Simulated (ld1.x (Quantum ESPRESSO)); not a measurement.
**Pseudopotential generation for Tl: TM, PBE**

Aim: build the potential from the settings below, then test how well it stands in for the atom: other configurations, scattering, ghost states and the plane-wave cutoff that it needs.

Program: ld1.x (Quantum ESPRESSO) 7.5. Reference atom: PBE, scalar-relativistic, spherical and spin-unpolarised. All values are calculated.

## (1) The design

The settings as typed:

```json
{"element": "thallium (Tl, Z = 81)", "type": "norm-conserving Troullier–Martins (Kleinman–Bylander form)", "frozen core": "[Kr] 4d10 4f14", "valence charge": "21", "reference configuration": "5s2 5p6 5d10 6s1 6p2", "partial waves": "5p (bound): rc 1.20 bohr; 5d (bound): rc 1.20 bohr; 5s (bound): rc 1.35 bohr", "occupied shells without a wave": "6p, 6s", "local potential": "the s channel", "core correction": "a·sin(br)/r model core inside 1.05 bohr"}
```

The outer shells as boxes (Hund's rule for the drawing; the calculation is spin-unpolarised):

```
[Kr] core
4d [↑↓][↑↓][↑↓][↑↓][↑↓]
4f [↑↓][↑↓][↑↓][↑↓][↑↓][↑↓][↑↓]
5s [↑↓]
5p [↑↓][↑↓][↑↓]
5d [↑↓][↑↓][↑↓][↑↓][↑↓]
6s [↑ ]
6p [↑ ][↑ ][  ]
```

## (2) Generating the potential

Tl.in reads:

```
 &input
   title='Tl', zed=81., rel=1, dft='PBE', iswitch=3,
   config='[Xe] 4f14 5d10 6s1 6p2',
   nld=3, rlderiv=1.50, eminld=-12.0, emaxld=5.0, deld=0.04
 /
 &inputp
   pseudotype=2, tm=.true., lloc=0,
   nlcc=.true., rcore=1.05,
   file_pseudopw='Tl.UPF', file_wfcaegen='ae.wfc', file_wfcncgen='nc.wfc', file_beta='beta', file_chi='chi'
 /
3
5P  2  1   6.00   0.00  1.20  1.20  0.0
5D  3  2  10.00   0.00  1.20  1.20  0.0
5S  1  0   2.00   0.00  1.35  1.35  0.0
 &test
   configts(1)='5s2 5p6 5d10 6s1 6p2'
 /
```

The run is started by

```console
ld1.x < Tl.in > Tl.out
```

The output, Tl.out (without the banner and most projector matrices):

```text
     Program LD1 v.7.5
     --------------------------- All-electron run ----------------------------

     Tl
     scalar relativistic calculation

     atomic number is 81.00
     dft =PBE   lsd =0 sic =0 latt =0  beta=0.20 tr2=1.0E-14
     Exchange-correlation= PBE
                           (   1   4   3   4   0   0   0)
     mesh =1281 r(mesh) = 100.03807 a.u. xmin = -7.00 dx = 0.01250
     1 Ry =  13.60569312 eV, c = 137.03599908

     n l     nl                  e(Ry)          e(Ha)          e(eV)
     1 0     1S 1( 2.00)     -6294.4768     -3147.2384    -85640.7192
     2 0     2S 1( 2.00)     -1120.8179      -560.4090    -15249.5047
     2 1     2P 1( 6.00)      -963.8168      -481.9084    -13113.3957
     3 0     3S 1( 2.00)      -267.6390      -133.8195     -3641.4142
     3 1     3P 1( 6.00)      -222.4631      -111.2316     -3026.7652
     4 0     4S 1( 2.00)       -59.8473       -29.9237      -814.2642
     4 1     4P 1( 6.00)       -45.0429       -22.5214      -612.8392
     3 2     3D 1(10.00)      -175.7192       -87.8596     -2390.7808
     5 0     5S 1( 2.00)        -9.7719        -4.8859      -132.9532
     5 1     5P 1( 6.00)        -5.7367        -2.8684       -78.0521
     4 2     4D 1(10.00)       -27.7064       -13.8532      -376.9646
     4 3     4F 1(14.00)        -8.5235        -4.2617      -115.9676
     5 2     5D 1(10.00)        -1.2731        -0.6365       -17.3213
     6 0     6S 1( 1.00)        -0.7931        -0.3966       -10.7914
     6 1     6P 1( 2.00)        -0.2332        -0.1166        -3.1732

     final scf error:  2.0E-15 reached in  28 iterations

     Etot =  -40491.356445 Ry,  -20245.678222 Ha, -550912.969923 eV

     Ekin =   45623.507116 Ry,   22811.753558 Ha,  620739.437008 eV
     Encl = -100988.383491 Ry,  -50494.191745 Ha,-1374016.954764 eV
     Eh   =   15629.978633 Ry,    7814.989317 Ha,  212656.692800 eV
     Exc  =    -756.458703 Ry,    -378.229351 Ha,  -10292.144968 eV

     normalization and overlap integrals

     s(1S/1S) =  1.000000  <r> =   0.0163  <r2> =    0.0004  r(max) =   0.0100
     s(2S/2S) =  1.000000  <r> =   0.0687  <r2> =    0.0056  r(max) =   0.0582
     s(2P/2P) =  1.000000  <r> =   0.0623  <r2> =    0.0048  r(max) =   0.0482
     s(3S/3S) =  1.000000  <r> =   0.1775  <r2> =    0.0361  r(max) =   0.1642
     s(3P/3P) =  1.000000  <r> =   0.1793  <r2> =    0.0373  r(max) =   0.1642
     s(4S/4S) =  1.000000  <r> =   0.3916  <r2> =    0.1730  r(max) =   0.3699
     s(4P/4P) =  1.000000  <r> =   0.4176  <r2> =    0.1981  r(max) =   0.3889
     s(3D/3D) =  1.000000  <r> =   0.1624  <r2> =    0.0309  r(max) =   0.1327
     s(5S/5S) =  1.000000  <r> =   0.8770  <r2> =    0.8622  r(max) =   0.8030
     s(5P/5P) =  1.000000  <r> =   1.0072  <r2> =    1.1456  r(max) =   0.9099
     s(4D/4D) =  1.000000  <r> =   0.4398  <r2> =    0.2233  r(max) =   0.3938
     s(4F/4F) =  1.000000  <r> =   0.4677  <r2> =    0.2629  r(max) =   0.3563
     s(5D/5D) =  1.000000  <r> =   1.3797  <r2> =    2.2340  r(max) =   1.1113
     s(6S/6S) =  1.000000  <r> =   2.4307  <r2> =    6.7323  r(max) =   2.0504
     s(6P/6P) =  1.000000  <r> =   3.5997  <r2> =   15.1858  r(max) =   2.8379

     ------------------------ End of All-electron run ------------------------

     --------------------- Generating NC pseudopotential ---------------------

      Generating local pot.: lloc=0, matching radius rcloc =   1.3500

      Computing core charge for nlcc:

       r > 1.06 : true rho core
       r < 1.06 : rho core = a sin(br)/r    a=   4.57  b=   2.64

      Integrated core pseudo-charge :   5.10

      Wfc   5P  rcut= 1.198  Using Troullier-Martins method

      Wfc   5D  rcut= 1.198  Using Troullier-Martins method

     ------------------- End of pseudopotential generation -------------------

     [... the all-electron block is printed once more ...]


     Computing logarithmic derivative in   1.49081
     Computing logarithmic derivative in   1.49081
     Computing the partial wave expansion
       no projector for channel:   0
     R is outside the sphere for l=    1 j= 0.00
     R is outside the sphere for l=    2 j= 0.00

     ---------------------- Testing the pseudopotential ----------------------

     Tl
     scalar relativistic calculation

     atomic number is 81.00   valence charge is 21.00
     dft =PBE   lsd =0 sic =0 latt =0  beta=0.20 tr2=1.0E-14
     mesh =1281 r(mesh) = 100.03807 xmin = -7.00 dx = 0.01250

     n l     nl             e AE (Ry)        e PS (Ry)    De AE-PS (Ry)
     1 0     5S   1( 2.00)       -9.77188       -9.77384        0.00196
     2 1     5P   1( 6.00)       -5.73673       -5.73850        0.00178
     3 2     5D   1(10.00)       -1.27309       -1.27433        0.00123
     2 0     6S   1( 1.00)       -0.79315       -1.04669        0.25354  !
     3 1     6P   1( 2.00)       -0.23323       -0.24256        0.00933  !

     eps = 6.4E-15  iter = 24

     Etot =  -40491.356445 Ry,  -20245.678222 Ha, -550912.969923 eV
     Etotps =  -354.605827 Ry,    -177.302913 Ha,   -4824.658056 eV

     Ekin =     107.181770 Ry,      53.590885 Ha,    1458.282273 eV
     Encl =    -723.722338 Ry,    -361.861169 Ha,   -9846.744037 eV
     Ehrt =     289.937076 Ry,     144.968538 Ha,    3944.794881 eV
     Ecxc =     -36.954118 Ry,     -18.477059 Ha,    -502.786386 eV
     (Ecc =      -3.812023 Ry,      -1.906012 Ha,     -51.865221 eV)
     Epseu=       8.951783 Ry,       4.475892 Ha,     121.795214 eV

     ---------------------- End of pseudopotential test ----------------------
```

It took 3.5 s on 1 thread, shared host. (Generation and the later configuration tests together.)

Partial waves on a coarse radial grid (AE all-electron, PS pseudo):

| r (bohr) | 5d AE | 5d PS | 5p AE | 5p PS |
| --- | --- | --- | --- | --- |
| 0.068 | 0.2504 | 0.0010 | -0.0310 | 0.0101 |
| 0.135 | 0.2521 | 0.0076 | 0.4353 | 0.0400 |
| 0.202 | -0.0868 | 0.0248 | 0.0105 | 0.0898 |
| 0.270 | -0.3795 | 0.0571 | -0.4938 | 0.1609 |
| 0.338 | -0.4706 | 0.1071 | -0.6409 | 0.2527 |
| 0.405 | -0.3886 | 0.1742 | -0.4670 | 0.3627 |
| 0.473 | -0.2035 | 0.2591 | -0.1240 | 0.4919 |
| 0.540 | 0.0181 | 0.3562 | 0.2494 | 0.6317 |
| 0.608 | 0.2418 | 0.4630 | 0.5870 | 0.7781 |
| 0.675 | 0.4391 | 0.5703 | 0.8459 | 0.9154 |
| 0.742 | 0.6033 | 0.6727 | 1.0248 | 1.0325 |
| 0.810 | 0.7337 | 0.7653 | 1.1316 | 1.1183 |
| 0.878 | 0.8292 | 0.8412 | 1.1758 | 1.1629 |
| 0.945 | 0.8929 | 0.8965 | 1.1723 | 1.1655 |
| 1.013 | 0.9313 | 0.9320 | 1.1339 | 1.1319 |
| 1.080 | 0.9482 | 0.9483 | 1.0734 | 1.0731 |
| 1.148 | 0.9484 | 0.9484 | 0.9977 | 0.9977 |
| 1.215 | 0.9357 | 0.9357 | 0.9160 | 0.9160 |
| 1.283 | 0.9130 | 0.9130 | 0.8308 | 0.8308 |
| 1.350 | 0.8837 | 0.8837 | 0.7480 | 0.7480 |
| 1.418 | 0.8490 | 0.8490 | 0.6676 | 0.6676 |
| 1.485 | 0.8116 | 0.8116 | 0.5932 | 0.5932 |
| 1.553 | 0.7718 | 0.7718 | 0.5237 | 0.5237 |
| 1.620 | 0.7318 | 0.7318 | 0.4611 | 0.4611 |
| 1.688 | 0.6911 | 0.6911 | 0.4039 | 0.4039 |
| 1.755 | 0.6515 | 0.6515 | 0.3534 | 0.3534 |

[end of part 1 of 2]
